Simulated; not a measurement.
# Rb2In3: the cost of one run

Computed with an electronic-structure code (DFT PBE, scalar-relativistic, plane waves, PAW, unless a step's input says otherwise).

## (1) Starting point

Symmetry: R-3c, No. 167, trigonal system. Conventional cell: a = 7.875 Å, b = 7.875 Å, c = 21.499 Å, α = 90.00°, β = 90.00°, γ = 120.00°. Rb (site symmetry 3) has 6 In at 3.07 to 3.26 Å as nearest neighbours. In (site symmetry 2) has 4 Rb at 3.07 to 3.26 Å as nearest neighbours.

Coordinates:

```
Rb In
1.0
     3.93730    2.27320    7.16648
    -3.93730    2.27320    7.16648
     0.00000   -4.54640    7.16648
Rb In
4 6
Direct
  0.85218 0.85218 0.85218
  0.64782 0.64782 0.64782
  0.14782 0.14782 0.14782
  0.35218 0.35218 0.35218
  0.05625 0.44375 0.75000
  0.75000 0.05625 0.44375
  0.44375 0.75000 0.05625
  0.94375 0.55625 0.25000
  0.25000 0.94375 0.55625
  0.55625 0.25000 0.94375
```

(A quick probe on a coarse mesh, which set the mesh and smearing, is not shown.)

## (3) A loose first relaxation

File input.yaml:

```yaml
crystal:
  lattice:
    - [3.9372993922, 2.2732008639, 7.1664761604]
    - [-3.9372993922, 2.2732008639, 7.1664761604]
    - [0.0, -4.546401728, 7.1664761604]
  atoms:
    - { symbol: Rb, position: [0.85218, 0.85218, 0.85218] }
    - { symbol: Rb, position: [0.64782, 0.64782, 0.64782] }
    - { symbol: Rb, position: [0.14782, 0.14782, 0.14782] }
    - { symbol: Rb, position: [0.35218, 0.35218, 0.35218] }
    - { symbol: In, position: [0.05625, 0.44375, 0.75] }
    - { symbol: In, position: [0.75, 0.05625, 0.44375] }
    - { symbol: In, position: [0.44375, 0.75, 0.05625] }
    - { symbol: In, position: [0.94375, 0.55625, 0.25] }
    - { symbol: In, position: [0.25, 0.94375, 0.55625] }
    - { symbol: In, position: [0.55625, 0.25, 0.94375] }
basis:
  ecutwfc: 420
kpoints:
  mp_grid: { grid: [3, 3, 3] }
hamiltonian:
  xc: pbe
scf:
  occupations: { method: gaussian, width: 0.1 }
  lower_state_search: "off"
output:
  forces: true
  stress: true
  eigenvalues: true
relax:
  adjacent_minimum: "off"
  f_tol: 0.04
  max_steps: 70
  cell: { stress_tol: 0.4 }
```

Run with:

```console
> dft run input.yaml --threads 1 --pin off --max-ram 2560MiB --backend cpu --events-out ev --progress --plain --runs-dir out
```

Q: Estimate wall time and peak memory on 1 thread of INTEL XEON PLATINUM 8581C at 2.10GHz (Emerald Rapids), shared host.

About 1.9 min, with a peak of 0.73 GiB.
